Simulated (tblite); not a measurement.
**GFN2-xTB run of C2H2ClF2Si− (SMILES F/C=C\[Si-](F)Cl)**

Aim: the adiabatic ionisation energy of C2H2ClF2Si− at GFN2-xTB, from 2 runs. The job is set up through an ASE script.

Program for the calculation: tblite 0.8.0.

6 further runs of the same task are left out: 1 that didn't finish, 5 set aside as unsound or not needed.

**1. Starting point**

The species is C2H2ClF2Si− (8 atoms), meant as a singlet with charge -1. As SMILES, `F/C=C\[Si-](F)Cl`. The coordinates come from a GFN2-xTB relaxation. This is one conformer, not always the lowest. The run starts from this shape.

Bond lengths: F1–C2 1.373 Å, C2–C3 1.317 Å, C3–Si4 1.909 Å, Si4–F5 1.678 Å, Si4–Cl6 2.298 Å, C2–H7 1.088 Å, C3–H8 1.085 Å. Angles: F1–C2–C3 122.8°, C2–C3–Si4 124.8°, C3–Si4–F5 97.6°, C3–Si4–Cl6 94.7°, F5–Si4–Cl6 95.7°, F1–C2–H7 109.1°, C3–C2–H7 128.1°, C2–C3–H8 114.8°, Si4–C3–H8 119.0°.

**2. A structure relaxation at GFN2-xTB**

Input file run.py:

```python
import json
import numpy as np
from ase.io.zmatrix import parse_zmatrix
from tblite.ase import TBLite
from ase.units import Hartree
from ase.units import Debye
from ase.optimize import BFGS

mol = parse_zmatrix("""
F
C 1 1.373272
C 2 1.316578 1 122.82967
Si 3 1.90851 2 124.8357 1 10.73186
F 4 1.67772 3 97.63714 2 -87.28268
Cl 4 2.297576 5 95.72182 3 95.55902
H 2 1.087822 3 128.08995 4 -170.02339
H 3 1.084849 2 114.83437 7 -3.20701
""")
start = mol.get_positions()

mol.calc = TBLite(method="GFN2-xTB", charge=-1, spin_polarization=0.5, verbosity=0)
opt = BFGS(mol, trajectory="opt.traj", logfile="-")
done = opt.run(fmax=0.005, steps=200)
print("converged:", done, "after", opt.nsteps, "steps")
print(f"E: {mol.get_potential_energy() / Hartree:.6f} Eh")
print(f"Dipole: {np.linalg.norm(mol.get_dipole_moment()) / Debye:.4f} D")
print("Charges:", np.round(mol.get_charges(), 4))
print("Final positions (angstrom):")
for a in mol:
    print(f"{a.symbol:<2} {a.x:12.6f} {a.y:12.6f} {a.z:12.6f}")
print(f"largest displacement {np.linalg.norm(mol.positions - start, axis=1).max():.4f} angstrom")
json.dump(dict(energy=mol.get_potential_energy(), forces=mol.get_forces().tolist(), dipole=mol.get_dipole_moment().tolist(), charges=mol.get_charges().tolist(),
               symbols=mol.get_chemical_symbols(), start=start.tolist(), final=mol.positions.tolist(), success=bool(done)), open("results.json", "w"))
```

Started as:

```bash
$ python run.py
```

The program printed:

```text
Step     Time          Energy          fmax
BFGS:    0 hh:mm:ss     -579.339875        0.031094
BFGS:    1 hh:mm:ss     -579.339881        0.019991
BFGS:    2 hh:mm:ss     -579.339884        0.006368
BFGS:    3 hh:mm:ss     -579.339886        0.005672
BFGS:    4 hh:mm:ss     -579.339888        0.004353
converged: True after 4 steps
E: -21.290348 Eh
Dipole: 17.2401 D
Charges: [-0.2853  0.086  -0.1459  0.3913 -0.3556 -0.667  -0.0226 -0.0008]
Final positions (angstrom):
F      0.000112    -0.000014    -0.000392
C      1.372920    -0.000163     0.000728
C      2.086938     1.106343    -0.000138
Si     1.384838     2.856668     0.291861
F      0.970483     3.198745    -1.297880
Cl     3.433006     3.895970     0.223220
H      1.729019    -1.027979    -0.011385
H      3.160651     0.955889     0.042023
largest displacement 0.0008 angstrom
```

Run time: 0.58 s. Hardware: 1 thread of Intel Xeon Platinum 8559C (Emerald Rapids), shared host.

Steps, from the record of the run:

```tsv
step	energy from the first frame kept (eV)	largest force (eV/Å)
0	0.0000	0.0311
1	0.0000	0.0200
2	0.0000	0.0064
3	0.0000	0.0057
4	0.0000	0.0044
```

**3. Doublet neutral C2H2ClF2Si, same level**

Input file script.py:

```python
# GFN2-xTB geometry optimisation with ASE
import json
import numpy as np
from ase.io.zmatrix import parse_zmatrix
from tblite.ase import TBLite
from ase.units import Hartree
from ase.units import Debye
from ase.optimize import BFGS

atoms = parse_zmatrix("""
F
C 1 1.373272
C 2 1.316578 1 122.82967
Si 3 1.90851 2 124.8357 1 10.73186
F 4 1.67772 3 97.63714 2 -87.28268
Cl 4 2.297576 5 95.72182 3 95.55902
H 2 1.087822 3 128.08995 4 -170.02339
H 3 1.084849 2 114.83437 7 -3.20701
""")
start = atoms.get_positions()

atoms.calc = TBLite(method="GFN2-xTB", multiplicity=2, spin_polarization=0.5, verbosity=0)
opt = BFGS(atoms, trajectory="opt.traj", logfile="-")
done = opt.run(fmax=0.005, steps=200)
print("converged:", done, "after", opt.nsteps, "steps")
print(f"E: {atoms.get_potential_energy() / Hartree:.6f} Eh")
print(f"Dipole: {np.linalg.norm(atoms.get_dipole_moment()) / Debye:.4f} D")
for a, q in zip(atoms, atoms.get_charges()):
    print(f"{a.symbol}{a.index + 1} {q:+.4f}")
print("Final positions (angstrom):")
for a in atoms:
    print(f"{a.symbol:<2} {a.x:12.6f} {a.y:12.6f} {a.z:12.6f}")
print(f"largest displacement {np.linalg.norm(atoms.positions - start, axis=1).max():.4f} angstrom")
json.dump(dict(energy=atoms.get_potential_energy(), forces=atoms.get_forces().tolist(), dipole=atoms.get_dipole_moment().tolist(), charges=atoms.get_charges().tolist(),
               symbols=atoms.get_chemical_symbols(), start=start.tolist(), final=atoms.positions.tolist(), success=bool(done)), open("results.json", "w"))
```

Started as:

```bash
$ python script.py
```

The program printed:

```text
Step     Time          Energy          fmax
BFGS:    0 hh:mm:ss     -572.229729        2.922946
BFGS:    1 hh:mm:ss     -572.421085        2.360726
BFGS:    2 hh:mm:ss     -572.662570        2.042374
BFGS:    3 hh:mm:ss     -572.747224        0.838724
BFGS:    4 hh:mm:ss     -572.767490        0.302680
BFGS:    5 hh:mm:ss     -572.774509        0.337327
BFGS:    6 hh:mm:ss     -572.792834        0.420250
BFGS:    7 hh:mm:ss     -572.803717        0.356360
BFGS:    8 hh:mm:ss     -572.811843        0.221175
BFGS:    9 hh:mm:ss     -572.816396        0.186582
BFGS:   10 hh:mm:ss     -572.820929        0.275172
BFGS:   11 hh:mm:ss     -572.825367        0.237154
BFGS:   12 hh:mm:ss     -572.828697        0.188822
BFGS:   13 hh:mm:ss     -572.831275        0.164374
BFGS:   14 hh:mm:ss     -572.833850        0.161741
BFGS:   15 hh:mm:ss     -572.836643        0.168642
BFGS:   16 hh:mm:ss     -572.839368        0.160044
BFGS:   17 hh:mm:ss     -572.841615        0.126997
BFGS:   18 hh:mm:ss     -572.843270        0.108476
BFGS:   19 hh:mm:ss     -572.844594        0.130312
BFGS:   20 hh:mm:ss     -572.845819        0.152493
BFGS:   21 hh:mm:ss     -572.846906        0.124172
BFGS:   22 hh:mm:ss     -572.847611        0.073170
BFGS:   23 hh:mm:ss     -572.848002        0.066090
BFGS:   24 hh:mm:ss     -572.848331        0.057735
BFGS:   25 hh:mm:ss     -572.848806        0.098859
BFGS:   26 hh:mm:ss     -572.849569        0.128366
BFGS:   27 hh:mm:ss     -572.850466        0.112290
BFGS:   28 hh:mm:ss     -572.851115        0.063931
BFGS:   29 hh:mm:ss     -572.851470        0.054944
BFGS:   30 hh:mm:ss     -572.851780        0.052418
BFGS:   31 hh:mm:ss     -572.852205        0.076919
BFGS:   32 hh:mm:ss     -572.852706        0.080168
BFGS:   33 hh:mm:ss     -572.853202        0.080385
BFGS:   34 hh:mm:ss     -572.853714        0.094202
BFGS:   35 hh:mm:ss     -572.854402        0.098854
BFGS:   36 hh:mm:ss     -572.855321        0.107323
BFGS:   37 hh:mm:ss     -572.856186        0.100589
BFGS:   38 hh:mm:ss     -572.856674        0.055100
BFGS:   39 hh:mm:ss     -572.856888        0.049644
BFGS:   40 hh:mm:ss     -572.857097        0.047620
BFGS:   41 hh:mm:ss     -572.857565        0.090363
BFGS:   42 hh:mm:ss     -572.858497        0.149554
BFGS:   43 hh:mm:ss     -572.860030        0.199515
BFGS:   44 hh:mm:ss     -572.861460        0.162340
BFGS:   45 hh:mm:ss     -572.862436        0.090135
BFGS:   46 hh:mm:ss     -572.862973        0.084896
BFGS:   47 hh:mm:ss     -572.863309        0.079764
BFGS:   48 hh:mm:ss     -572.863793        0.076872
BFGS:   49 hh:mm:ss     -572.865765        0.074255
BFGS:   50 hh:mm:ss     -572.866616        0.096793
BFGS:   51 hh:mm:ss     -572.867692        0.120264
BFGS:   52 hh:mm:ss     -572.868956        0.113989
BFGS:   53 hh:mm:ss     -572.870422        0.088971
BFGS:   54 hh:mm:ss     -572.871248        0.069124
BFGS:   55 hh:mm:ss     -572.871750        0.073044
BFGS:   56 hh:mm:ss     -572.872132        0.065701
BFGS:   57 hh:mm:ss     -572.872462        0.070419
BFGS:   58 hh:mm:ss     -572.872840        0.038658
BFGS:   59 hh:mm:ss     -572.873127        0.021990
BFGS:   60 hh:mm:ss     -572.873178        0.025631
BFGS:   61 hh:mm:ss     -572.873201        0.009346
BFGS:   62 hh:mm:ss     -572.873209        0.007776
BFGS:   63 hh:mm:ss     -572.873215        0.008743
BFGS:   64 hh:mm:ss     -572.873221        0.007088
BFGS:   65 hh:mm:ss     -572.873224        0.003323
converged: True after 65 steps
E: -21.052703 Eh
Dipole: 2.8518 D
F1 -0.2007
C2 +0.1239
C3 -0.1380
Si4 +0.5225
F5 -0.2283
Cl6 -0.2034
H7 +0.0598
H8 +0.0642
Final positions (angstrom):
F      0.089781     0.212204    -0.410651
C      1.371306     0.009891    -0.085147
C      2.214629     1.010234     0.151785
Si     1.758301     2.811653     0.231534
F      0.603473     3.166665    -0.842935
Cl     3.268210     4.081112    -0.175670
H      1.616190    -1.042993    -0.067148
H      3.216078     0.736693     0.446267
largest displacement 0.5854 angstrom
```

It took 1.1 s on 1 thread of Intel Xeon Platinum 8559C (Emerald Rapids), shared host.

Steps, from the record of the run:

```tsv
step	energy from the first frame kept (eV)	largest force (eV/Å)
0	0.0000	2.9229
3	-0.5175	0.8387
6	-0.5631	0.4202
9	-0.5867	0.1866
12	-0.5990	0.1888
15	-0.6069	0.1686
18	-0.6135	0.1085
21	-0.6172	0.1242
24	-0.6186	0.0577
27	-0.6207	0.1123
30	-0.6221	0.0524
33	-0.6235	0.0804
36	-0.6256	0.1073
39	-0.6272	0.0496
42	-0.6288	0.1496
45	-0.6327	0.0901
48	-0.6341	0.0769
51	-0.6380	0.1203
54	-0.6415	0.0691
57	-0.6427	0.0704
60	-0.6434	0.0256
63	-0.6435	0.0087
65	-0.6435	0.0033
```

After the run. Bond lengths: F1–C2 1.338 Å, C2–C3 1.330 Å, C3–Si4 1.860 Å, Si4–F5 1.617 Å, Si4–Cl6 2.014 Å, C2–H7 1.081 Å, C3–H8 1.079 Å. Angles: F1–C2–C3 122.5°, C2–C3–Si4 125.5°, C3–Si4–F5 111.1°, C3–Si4–Cl6 114.7°, F5–Si4–Cl6 105.2°, F1–C2–H7 111.6°, C3–C2–H7 125.9°, C2–C3–H8 116.5°, Si4–C3–H8 117.5°.

**4. Results**

At GFN2-xTB:

```
                                                                quantity         value
                            singlet C2H2ClF2Si−: total energy at the end  -21.29035 Eh
                     doublet neutral C2H2ClF2Si: total energy at the end  -21.05270 Eh
                               doublet neutral C2H2ClF2Si: dipole moment        2.85 D
adiabatic ionisation energy (to the doublet neutral, no zero-point term)      6.467 eV
```

In words: No empirical shift is applied, and without it xTB methods put this difference several eV too high. The adiabatic ionisation energy (to the doublet neutral, no zero-point term) is 6.47 eV (149 kcal/mol). The optimisation (singlet C2H2ClF2Si−) took 4 steps and changed the energy by -0.000 eV. Mulliken charges (singlet C2H2ClF2Si−) run from -0.67 on Cl6 to +0.39 on Si4. The optimisation (doublet neutral C2H2ClF2Si) took 65 steps and changed the energy by -0.643 eV.
